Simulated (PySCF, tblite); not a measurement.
# C₆H₃F: diradical character, part 2 of 4

tblite 0.8.0 and PySCF 2.14.0. Atoms count from 0.

## (8) Diradical character: TPSS/def2-SVP, geometry of multiplicity 3

The job: settings as JSON, then the geometry in Å.

```
{"job": {"kind": "bs", "xc": "TPSS", "basis": "def2-SVP", "rks": true, "grid": 2}, "charge": 0, "high_spin_multiplicity": 3}
C      0.652938    -1.631224     0.038708
C     -0.697140    -1.595541    -0.309612
C     -1.387447    -0.405978    -0.396853
C     -0.692677     0.782619    -0.126456
C      0.655372     0.763808     0.221922
C      1.331223    -0.456420     0.306151
F      2.614194    -0.480354     0.642910
H     -2.447227    -0.389179    -0.668303
H     -1.217828     1.738779    -0.188517
H      1.206258     1.682798     0.434795
```

Method: TPSS/def2-SVP high-spin, broken-symmetry and restricted single points, gas phase.

Output:

```text
high-spin state, multiplicity 3
final grid: 94968 points
cycle   1  E = -329.9033342598  dE = -2.997e-02  |g| = 1.248e-01  |ddm| = 9.725e-01
cycle   2  E = -329.8926100503  dE =  1.072e-02  |g| = 2.144e-01  |ddm| = 3.566e-01
cycle   3  E = -329.9106450889  dE = -1.804e-02  |g| = 2.039e-02  |ddm| = 2.147e-01
cycle   4  E = -329.9108145297  dE = -1.694e-04  |g| = 5.992e-03  |ddm| = 2.715e-02
cycle   5  E = -329.9108294734  dE = -1.494e-05  |g| = 2.724e-03  |ddm| = 1.006e-02
cycle   6  E = -329.9108328445  dE = -3.371e-06  |g| = 1.508e-03  |ddm| = 4.614e-03
cycle   7  E = -329.9108341312  dE = -1.287e-06  |g| = 7.085e-04  |ddm| = 2.661e-03
cycle   8  E = -329.9108344224  dE = -2.912e-07  |g| = 2.199e-04  |ddm| = 9.703e-04
cycle   9  E = -329.9108344573  dE = -3.492e-08  |g| = 4.986e-05  |ddm| = 3.907e-04
cycle  10  E = -329.9108344589  dE = -1.601e-09  |g| = 4.030e-05  |ddm| = 1.223e-04
converged SCF energy = -329.9108344589

broken-symmetry state, M_S = 0, start: spins of the second site flipped
final grid: 94968 points
cycle   1  E = -329.9407410213  dE = -3.583e-02  |g| = 4.876e-02  |ddm| = 6.388e-01
cycle   2  E = -329.9402629401  dE =  4.781e-04  |g| = 6.230e-02  |ddm| = 1.259e-01
cycle   3  E = -329.9411632753  dE = -9.003e-04  |g| = 4.869e-02  |ddm| = 1.099e-01
cycle   4  E = -329.9426290340  dE = -1.466e-03  |g| = 1.147e-02  |ddm| = 5.690e-02
cycle   5  E = -329.9427191971  dE = -9.016e-05  |g| = 5.982e-03  |ddm| = 2.134e-02
cycle   6  E = -329.9427629261  dE = -4.373e-05  |g| = 3.450e-03  |ddm| = 1.733e-02
cycle   7  E = -329.9427759239  dE = -1.300e-05  |g| = 1.598e-03  |ddm| = 9.400e-03
cycle   8  E = -329.9427793085  dE = -3.385e-06  |g| = 8.443e-04  |ddm| = 4.738e-03
cycle   9  E = -329.9427805849  dE = -1.276e-06  |g| = 5.305e-04  |ddm| = 3.441e-03
cycle  10  E = -329.9427808734  dE = -2.886e-07  |g| = 3.136e-04  |ddm| = 1.032e-03
cycle  11  E = -329.9427811133  dE = -2.399e-07  |g| = 1.229e-04  |ddm| = 1.553e-03
cycle  12  E = -329.9427811395  dE = -2.614e-08  |g| = 1.721e-04  |ddm| = 5.879e-04
cycle  13  E = -329.9427811498  dE = -1.034e-08  |g| = 1.330e-04  |ddm| = 3.553e-04
cycle  14  E = -329.9427811619  dE = -1.208e-08  |g| = 6.444e-05  |ddm| = 2.179e-04
cycle  15  E = -329.9427811643  dE = -2.374e-09  |g| = 3.633e-05  |ddm| = 1.263e-04
converged SCF energy = -329.9427811643

<S^2> high spin = 2.0093, broken symmetry = 0.4568
E(HS) - E(BS) = 7011.49 cm-1
J_noodleman = -7011.49 cm-1
J_unprojected = -3505.75 cm-1
J_yamaguchi = -4516.33 cm-1

restricted closed-shell singlet
final grid: 94968 points
cycle   1  E = -329.7925347409  dE =  1.339e-01  |g| = 6.739e-01  |ddm| = 8.333e-01
cycle   2  E = -328.5031585663  dE =  1.289e+00  |g| = 2.012e+00  |ddm| = 2.493e+00
cycle   3  E = -329.8851749282  dE = -1.382e+00  |g| = 4.027e-01  |ddm| = 1.863e+00
cycle   4  E = -329.9275567191  dE = -4.238e-02  |g| = 2.001e-01  |ddm| = 5.566e-01
cycle   5  E = -329.9390549958  dE = -1.150e-02  |g| = 2.659e-02  |ddm| = 2.304e-01
cycle   6  E = -329.9390696572  dE = -1.466e-05  |g| = 2.561e-02  |ddm| = 5.401e-02
cycle   7  E = -329.9392264240  dE = -1.568e-04  |g| = 9.294e-03  |ddm| = 2.372e-02
cycle   8  E = -329.9392497772  dE = -2.335e-05  |g| = 4.170e-03  |ddm| = 1.032e-02
cycle   9  E = -329.9392549730  dE = -5.196e-06  |g| = 1.014e-03  |ddm| = 4.910e-03
cycle  10  E = -329.9392552541  dE = -2.812e-07  |g| = 2.505e-04  |ddm| = 1.101e-03
cycle  11  E = -329.9392552726  dE = -1.847e-08  |g| = 9.922e-05  |ddm| = 3.130e-04
cycle  12  E = -329.9392552751  dE = -2.509e-09  |g| = 2.094e-05  |ddm| = 1.177e-04
converged SCF energy = -329.9392552751
```

Run time: 56 s. Hardware: 1 thread of Arm Neoverse V1, shared host; peak memory 0.49 GiB.

Key values:

```
                     quantity           value
                J (Yamaguchi)      -4516 cm⁻¹
low less high spin, projected  -25.9 kcal/mol
  closed shell less high spin  -17.8 kcal/mol
```

## (9) Diradical character: CASSCF and SC-NEVPT2/aug-cc-pVDZ (2,2), geometry of multiplicity 3

Settings changed since step 8:

```diff
@@ -1,2 +1,2 @@
-{"job": {"kind": "bs", "xc": "TPSS", "basis": "def2-SVP", "rks": true, "grid": 2}, "charge": 0, "high_spin_multiplicity": 3}
+{"job": {"kind": "cas", "basis": "aug-cc-pVDZ", "active": "natural", "max": 8, "x2c": false}, "charge": 0, "high_spin_multiplicity": 3}
 C      0.652938    -1.631224     0.038708
```

Method: CASSCF and SC-NEVPT2/aug-cc-pVDZ spin states, gas phase.

Output:

```text
start orbitals: natural orbitals of the high-spin HF determinant (converged)
active space: 2 electrons in 2 orbitals, 23 closed; orbitals optimised for multiplicities 3 1
macro   0  E = -328.2826576410  dE =  0.000e+00  |g| = 1.007e-01
macro   1  E = -328.2851676353  dE = -2.510e-03  |g| = 3.565e-02
macro   2  E = -328.2856585792  dE = -4.909e-04  |g| = 1.483e-02
macro   3  E = -328.2857115882  dE = -5.301e-05  |g| = 7.996e-03
macro   4  E = -328.2857303924  dE = -1.880e-05  |g| = 3.583e-03
macro   5  E = -328.2857320669  dE = -1.675e-06  |g| = 1.672e-03
macro   6  E = -328.2857322983  dE = -2.314e-07  |g| = 3.214e-04
macro   7  E = -328.2857323192  dE = -2.084e-08  |g| = 1.395e-04
CASSCF converged, mean energy = -328.2857323192
2S+1 = 3  root 0  E(CAS) = -328.27180491  E(NEVPT2) = -329.21267521  occupations 1.000 1.000
2S+1 = 1  root 0  E(CAS) = -328.29965972  E(NEVPT2) = -329.25427705  occupations 1.574 0.426
2S+1 = 1  root 1  E(CAS) = -327.95099360  E(NEVPT2) = -329.18004909  occupations 1.358 0.642
2S+1 = 1  root 2  E(CAS) = -327.90406786  E(NEVPT2) = -329.13106430  occupations 1.658 0.342
D(spin-spin) = -0.2744 cm-1, E/D = 0.185
D(spin-orbit) = 0.0031 cm-1, D(total) = -0.2760 cm-1, E/D = 0.189
```

Wall time 19 s (1 thread of Arm Neoverse V1, shared host); peak memory 0.58 GiB.

Key values:

```
                   quantity           value
                 J (CASSCF)      -3057 cm⁻¹
                 J (NEVPT2)      -4565 cm⁻¹
low less high spin (NEVPT2)  -26.1 kcal/mol
         diradical index y0            0.43
               zero-field D     -0.276 cm⁻¹
```

## (10) Diradical character: PBE0/def2-SVP, X2C, geometry of multiplicity 3

Settings changed since step 9:

```diff
@@ -1,2 +1,2 @@
-{"job": {"kind": "cas", "basis": "aug-cc-pVDZ", "active": "natural", "max": 8, "x2c": false}, "charge": 0, "high_spin_multiplicity": 3}
+{"job": {"kind": "bs", "xc": "PBE0", "basis": "def2-SVP", "rks": true, "grid": 1, "x2c": true}, "charge": 0, "high_spin_multiplicity": 3}
 C      0.652938    -1.631224     0.038708
```

Level: PBE0/def2-SVP high-spin, broken-symmetry and restricted single points, scalar X2C, gas phase.

Output:

```text
high-spin state, multiplicity 3
final grid: 43800 points
cycle   1  E = -329.5966945500  dE =  1.189e+00  |g| = 3.380e-01  |ddm| = 2.881e+00
cycle   2  E = -329.5689238927  dE =  2.777e-02  |g| = 4.570e-01  |ddm| = 9.000e-01
cycle   3  E = -329.6476826505  dE = -7.876e-02  |g| = 5.898e-02  |ddm| = 4.436e-01
cycle   4  E = -329.6491876045  dE = -1.505e-03  |g| = 3.809e-02  |ddm| = 1.314e-01
cycle   5  E = -329.6500587006  dE = -8.711e-04  |g| = 1.038e-02  |ddm| = 5.116e-02
cycle   6  E = -329.6501191101  dE = -6.041e-05  |g| = 3.652e-03  |ddm| = 1.666e-02
cycle   7  E = -329.6501289167  dE = -9.807e-06  |g| = 1.332e-03  |ddm| = 5.931e-03
cycle   8  E = -329.6501303932  dE = -1.476e-06  |g| = 7.308e-04  |ddm| = 2.649e-03
cycle   9  E = -329.6501308188  dE = -4.256e-07  |g| = 1.300e-04  |ddm| = 1.284e-03
cycle  10  E = -329.6501308420  dE = -2.325e-08  |g| = 1.280e-04  |ddm| = 4.836e-04
cycle  11  E = -329.6501308535  dE = -1.151e-08  |g| = 3.760e-05  |ddm| = 1.886e-04
cycle  12  E = -329.6501308561  dE = -2.568e-09  |g| = 2.653e-05  |ddm| = 1.185e-04
converged SCF energy = -329.6501308561

broken-symmetry state, M_S = 0, start: spins of the second site flipped
final grid: 43800 points
cycle   1  E = -329.6745526261  dE = -3.043e-02  |g| = 3.611e-02  |ddm| = 4.157e-01
cycle   2  E = -329.6778282631  dE = -3.276e-03  |g| = 1.942e-02  |ddm| = 1.300e-01
cycle   3  E = -329.6784248604  dE = -5.966e-04  |g| = 1.864e-02  |ddm| = 5.348e-02
cycle   4  E = -329.6788309413  dE = -4.061e-04  |g| = 8.863e-03  |ddm| = 3.917e-02
cycle   5  E = -329.6789842306  dE = -1.533e-04  |g| = 4.844e-03  |ddm| = 2.975e-02
cycle   6  E = -329.6790194023  dE = -3.517e-05  |g| = 1.988e-03  |ddm| = 1.512e-02
cycle   7  E = -329.6790247006  dE = -5.298e-06  |g| = 8.195e-04  |ddm| = 6.122e-03
cycle   8  E = -329.6790257412  dE = -1.041e-06  |g| = 4.176e-04  |ddm| = 2.145e-03
cycle   9  E = -329.6790260547  dE = -3.135e-07  |g| = 2.960e-04  |ddm| = 1.165e-03
cycle  10  E = -329.6790262049  dE = -1.502e-07  |g| = 1.476e-04  |ddm| = 7.327e-04
cycle  11  E = -329.6790262850  dE = -8.014e-08  |g| = 1.110e-04  |ddm| = 6.326e-04
cycle  12  E = -329.6790263153  dE = -3.024e-08  |g| = 5.869e-05  |ddm| = 3.591e-04
cycle  13  E = -329.6790263323  dE = -1.698e-08  |g| = 2.649e-05  |ddm| = 4.329e-04
cycle  14  E = -329.6790263329  dE = -6.020e-10  |g| = 2.559e-05  |ddm| = 7.118e-05
converged SCF energy = -329.6790263329

<S^2> high spin = 2.0093, broken symmetry = 0.6193
E(HS) - E(BS) = 6341.82 cm-1
J_noodleman = -6341.82 cm-1
J_unprojected = -3170.91 cm-1
J_yamaguchi = -4562.17 cm-1

restricted closed-shell singlet
final grid: 43800 points
cycle   1  E = -329.6246449046  dE =  3.150e-02  |g| = 3.962e-01  |ddm| = 5.476e-01
cycle   2  E = -329.2750146523  dE =  3.496e-01  |g| = 1.131e+00  |ddm| = 1.337e+00
cycle   3  E = -329.6690062897  dE = -3.940e-01  |g| = 5.155e-02  |ddm| = 1.029e+00
cycle   4  E = -329.6692288746  dE = -2.226e-04  |g| = 4.210e-02  |ddm| = 8.839e-02
cycle   5  E = -329.6697010344  dE = -4.722e-04  |g| = 8.001e-03  |ddm| = 4.765e-02
cycle   6  E = -329.6697172330  dE = -1.620e-05  |g| = 1.809e-03  |ddm| = 1.057e-02
cycle   7  E = -329.6697179168  dE = -6.837e-07  |g| = 1.145e-03  |ddm| = 3.374e-03
cycle   8  E = -329.6697182659  dE = -3.492e-07  |g| = 4.838e-04  |ddm| = 1.442e-03
cycle   9  E = -329.6697183255  dE = -5.956e-08  |g| = 1.508e-04  |ddm| = 4.930e-04
cycle  10  E = -329.6697183313  dE = -5.796e-09  |g| = 5.505e-05  |ddm| = 1.543e-04
converged SCF energy = -329.6697183313
```

It took 14 s on 1 thread of Arm Neoverse V1, shared host; peak memory 0.55 GiB.

From this job:

```
                                                                           quantity           value
                                                                      J (Yamaguchi)      -4562 cm⁻¹
                                                      low less high spin, projected  -26.2 kcal/mol
closed shell less high spin (no spin gap: the broken-symmetry state lies far lower)  -12.3 kcal/mol
```

## (11) Diradical character: CASSCF and SC-NEVPT2/def2-SVP (2,2), geometry of multiplicity 3

Settings changed since step 10:

```diff
@@ -1,2 +1,2 @@
-{"job": {"kind": "bs", "xc": "PBE0", "basis": "def2-SVP", "rks": true, "grid": 1, "x2c": true}, "charge": 0, "high_spin_multiplicity": 3}
+{"job": {"kind": "cas", "basis": "def2-SVP", "active": "magnetic", "max_cycle": 2}, "charge": 0, "high_spin_multiplicity": 3}
 C      0.652938    -1.631224     0.038708
```

Level: CASSCF and SC-NEVPT2/def2-SVP spin states, gas phase.

Output:

```text
start orbitals: natural orbitals of the high-spin HF determinant (converged)
active space: 2 electrons in 2 orbitals, 23 closed; orbitals optimised for multiplicities 3 1
macro   0  E = -327.9934521249  dE =  0.000e+00  |g| = 9.932e-02
macro   1  E = -327.9958642390  dE = -2.412e-03  |g| = 3.445e-02
macro   2  E = -327.9963130126  dE = -4.488e-04  |g| = 1.322e-02
CASSCF not converged, mean energy = -327.9963130126
2S+1 = 3  root 0  E(CAS) = -327.98152587  E(NEVPT2) = -328.87629646  occupations 1.000 1.000
2S+1 = 1  root 0  E(CAS) = -328.01110016  E(NEVPT2) = -328.91913809  occupations 1.579 0.421
2S+1 = 1  root 1  E(CAS) = -327.65571492  E(NEVPT2) = -328.83046817  occupations 1.343 0.657
2S+1 = 1  root 2  E(CAS) = -327.60786767  E(NEVPT2) = -328.77864118  occupations 1.656 0.344
```

It took 4.6 s on 1 thread of Arm Neoverse V1, shared host; peak memory 0.5 GiB.

Diagnosis: the input is at fault (too few CASSCF cycles), so numbers printed on the way are no properties; the log names what stopped the run.

## (12) Diradical character: CASSCF and SC-NEVPT2/def2-SVP (2,2), geometry of multiplicity 1

The job: settings as JSON, then the geometry in Å.

```
{"job": {"kind": "cas", "basis": "def2-SVP", "active": "magnetic"}, "charge": 0, "high_spin_multiplicity": 3}
C      0.620696    -1.617421     0.060662
C     -0.580505    -1.478844    -0.276618
C     -1.428510    -0.414609    -0.446858
C     -0.699234     0.760124    -0.156966
C      0.647350     0.734582     0.230015
C      1.348976    -0.477690     0.352135
F      2.617456    -0.470543     0.726960
H     -2.476155    -0.415623    -0.745254
H     -1.209746     1.724556    -0.236159
H      1.177337     1.664777     0.446828
```

With the program's defaults for keys left out, this is: CASSCF and SC-NEVPT2/def2-SVP spin states, gas phase.

Output:

```text
start orbitals: natural orbitals of the high-spin HF determinant (not converged)
active space: 2 electrons in 2 orbitals, 23 closed; orbitals optimised for multiplicities 3 1
macro   0  E = -327.8915792865  dE =  0.000e+00  |g| = 4.650e-01
macro   1  E = -327.9108222229  dE = -1.924e-02  |g| = 3.051e-01
macro   2  E = -327.9181971071  dE = -7.375e-03  |g| = 6.164e-02
macro   3  E = -327.9189164305  dE = -7.193e-04  |g| = 3.607e-02
macro   4  E = -327.9192216412  dE = -3.052e-04  |g| = 2.124e-02
macro   5  E = -327.9193596495  dE = -1.380e-04  |g| = 1.053e-02
macro   6  E = -327.9197159919  dE = -3.563e-04  |g| = 2.983e-02
macro   7  E = -327.9204344517  dE = -7.185e-04  |g| = 8.951e-02
macro   8  E = -327.9190091238  step rejected
macro   9  E = -327.9206680759  dE = -2.336e-04  |g| = 1.170e-01
macro  10  E = -327.9203084300  step rejected
macro  11  E = -327.9211061237  dE = -4.380e-04  |g| = 1.372e-01
macro  12  E = -327.9217682323  dE = -6.621e-04  |g| = 1.989e-01
macro  13  E = -327.9271096167  dE = -5.341e-03  |g| = 1.324e-01
macro  14  E = -327.9297602427  dE = -2.651e-03  |g| = 4.213e-02
macro  15  E = -327.9304601108  dE = -6.999e-04  |g| = 2.556e-02
macro  16  E = -327.9311357667  dE = -6.757e-04  |g| = 3.053e-02
macro  17  E = -327.9322898026  dE = -1.154e-03  |g| = 4.947e-02
macro  18  E = -327.9338111707  dE = -1.521e-03  |g| = 1.406e-01
macro  19  E = -327.9437135979  dE = -9.902e-03  |g| = 9.504e-02
macro  20  E = -327.9619047196  dE = -1.819e-02  |g| = 1.493e-01
macro  21  E = -327.9681194750  dE = -6.215e-03  |g| = 2.025e-01
macro  22  E = -327.9788655164  dE = -1.075e-02  |g| = 8.820e-02
macro  23  E = -327.9827940720  dE = -3.929e-03  |g| = 6.220e-02
macro  24  E = -327.9842655968  dE = -1.472e-03  |g| = 3.692e-02
macro  25  E = -327.9859697469  dE = -1.704e-03  |g| = 3.980e-02
macro  26  E = -327.9863408080  dE = -3.711e-04  |g| = 2.348e-02
macro  27  E = -327.9864571750  dE = -1.164e-04  |g| = 7.084e-03
macro  28  E = -327.9864694990  dE = -1.232e-05  |g| = 3.363e-03
macro  29  E = -327.9864718595  dE = -2.361e-06  |g| = 1.573e-03
macro  30  E = -327.9864722143  dE = -3.548e-07  |g| = 6.424e-04
macro  31  E = -327.9864722708  dE = -5.656e-08  |g| = 2.245e-04
CASSCF converged, mean energy = -327.9864722708
2S+1 = 3  root 0  E(CAS) = -327.94650476  E(NEVPT2) = -328.84158071  occupations 1.000 1.000
2S+1 = 1  root 0  E(CAS) = -328.02643978  E(NEVPT2) = -328.94221419  occupations 1.785 0.215
2S+1 = 1  root 1  E(CAS) = -327.66536671  E(NEVPT2) = -328.77844940  occupations 1.583 0.417
2S+1 = 1  root 2  E(CAS) = -327.53272287  E(NEVPT2) = -328.66471653  occupations 1.902 0.098
D(spin-spin) = -0.3382 cm-1, E/D = 0.153
D(spin-orbit) = 0.0009 cm-1, D(total) = -0.3386 cm-1, E/D = 0.154
```

Wall time 16 s (1 thread of Arm Neoverse V1, shared host); peak memory 0.5 GiB.

In short:

```
                   quantity           value
                 J (CASSCF)      -8772 cm⁻¹
                 J (NEVPT2)     -11043 cm⁻¹
low less high spin (NEVPT2)  -63.1 kcal/mol
         diradical index y0            0.22
               zero-field D     -0.339 cm⁻¹
```

## (13) Diradical character: CASSCF and SC-NEVPT2/def2-SVP (4,4), geometry of multiplicity 1

Settings changed since step 12:

```diff
@@ -1,2 +1,2 @@
-{"job": {"kind": "cas", "basis": "def2-SVP", "active": "magnetic"}, "charge": 0, "high_spin_multiplicity": 3}
+{"job": {"kind": "cas", "basis": "def2-SVP", "active": "natural", "max": 8}, "charge": 0, "high_spin_multiplicity": 3}
 C      0.620696    -1.617421     0.060662
```

Method: CASSCF and SC-NEVPT2/def2-SVP spin states, gas phase.

Output:

```text
start orbitals: natural orbitals of the high-spin HF determinant (not converged)
active space: 4 electrons in 4 orbitals, 22 closed; orbitals optimised for multiplicities 3 1
macro   0  E = -327.9143254786  dE =  0.000e+00  |g| = 4.462e-01
macro   1  E = -327.9328683841  dE = -1.854e-02  |g| = 2.648e-01
macro   2  E = -327.9383964284  dE = -5.528e-03  |g| = 4.889e-02
macro   3  E = -327.9391882467  dE = -7.918e-04  |g| = 2.822e-02
macro   4  E = -327.9396928369  dE = -5.046e-04  |g| = 3.232e-02
macro   5  E = -327.9401122857  dE = -4.194e-04  |g| = 2.570e-02
macro   6  E = -327.9409697407  dE = -8.575e-04  |g| = 3.346e-02
macro   7  E = -327.9418160618  dE = -8.463e-04  |g| = 5.132e-02
macro   8  E = -327.9427597532  dE = -9.437e-04  |g| = 8.565e-02
macro   9  E = -327.9446502253  dE = -1.890e-03  |g| = 5.490e-02
macro  10  E = -327.9475250727  dE = -2.875e-03  |g| = 7.188e-02
macro  11  E = -327.9486424142  dE = -1.117e-03  |g| = 8.903e-02
...
macro  36  E = -328.0020261224  dE = -1.532e-05  |g| = 4.197e-03
macro  37  E = -328.0020355637  dE = -9.441e-06  |g| = 2.833e-03
macro  38  E = -328.0020407521  dE = -5.188e-06  |g| = 1.833e-03
macro  39  E = -328.0020435317  dE = -2.780e-06  |g| = 1.638e-03
macro  40  E = -328.0020455883  dE = -2.057e-06  |g| = 1.528e-03
macro  41  E = -328.0020469859  dE = -1.398e-06  |g| = 1.224e-03
macro  42  E = -328.0020477335  dE = -7.476e-07  |g| = 8.313e-04
macro  43  E = -328.0020480450  dE = -3.114e-07  |g| = 4.780e-04
macro  44  E = -328.0020481546  dE = -1.096e-07  |g| = 2.668e-04
macro  45  E = -328.0020481828  dE = -2.824e-08  |g| = 1.486e-04
CASSCF converged, mean energy = -328.0020481828
2S+1 = 3  root 0  E(CAS) = -327.96185790  E(NEVPT2) = -328.83980357  occupations 1.952 1.000 1.000 0.048
2S+1 = 3  root 1  E(CAS) = -327.81730722  E(NEVPT2) = -328.74022609  occupations 1.784 1.000 1.000 0.216
2S+1 = 1  root 0  E(CAS) = -328.04223847  E(NEVPT2) = -328.94071434  occupations 1.952 1.786 0.214 0.048
2S+1 = 1  root 1  E(CAS) = -327.75909849  E(NEVPT2) = -328.83014063  occupations 1.998 1.001 0.999 0.002
2S+1 = 1  root 2  E(CAS) = -327.72544918  E(NEVPT2) = -328.63136734  occupations 1.011 1.002 0.998 0.989
D(spin-spin) = -0.3388 cm-1, E/D = 0.156
D(spin-orbit) = 0.0014 cm-1, D(total) = -0.3387 cm-1, E/D = 0.154
```

Run time: 5.7 s. Hardware: 1 thread of Arm Neoverse V1, shared host; peak memory 0.35 GiB.

Key values:

| quantity | value |
| --- | --- |
| J (CASSCF) | -8821 cm⁻¹ |
| J (NEVPT2) | -11074 cm⁻¹ |
| low less high spin (NEVPT2) | -63.3 kcal/mol |
| diradical index y0 | 0.21 |
| zero-field D | -0.339 cm⁻¹ |

[end of part 2 of 4]
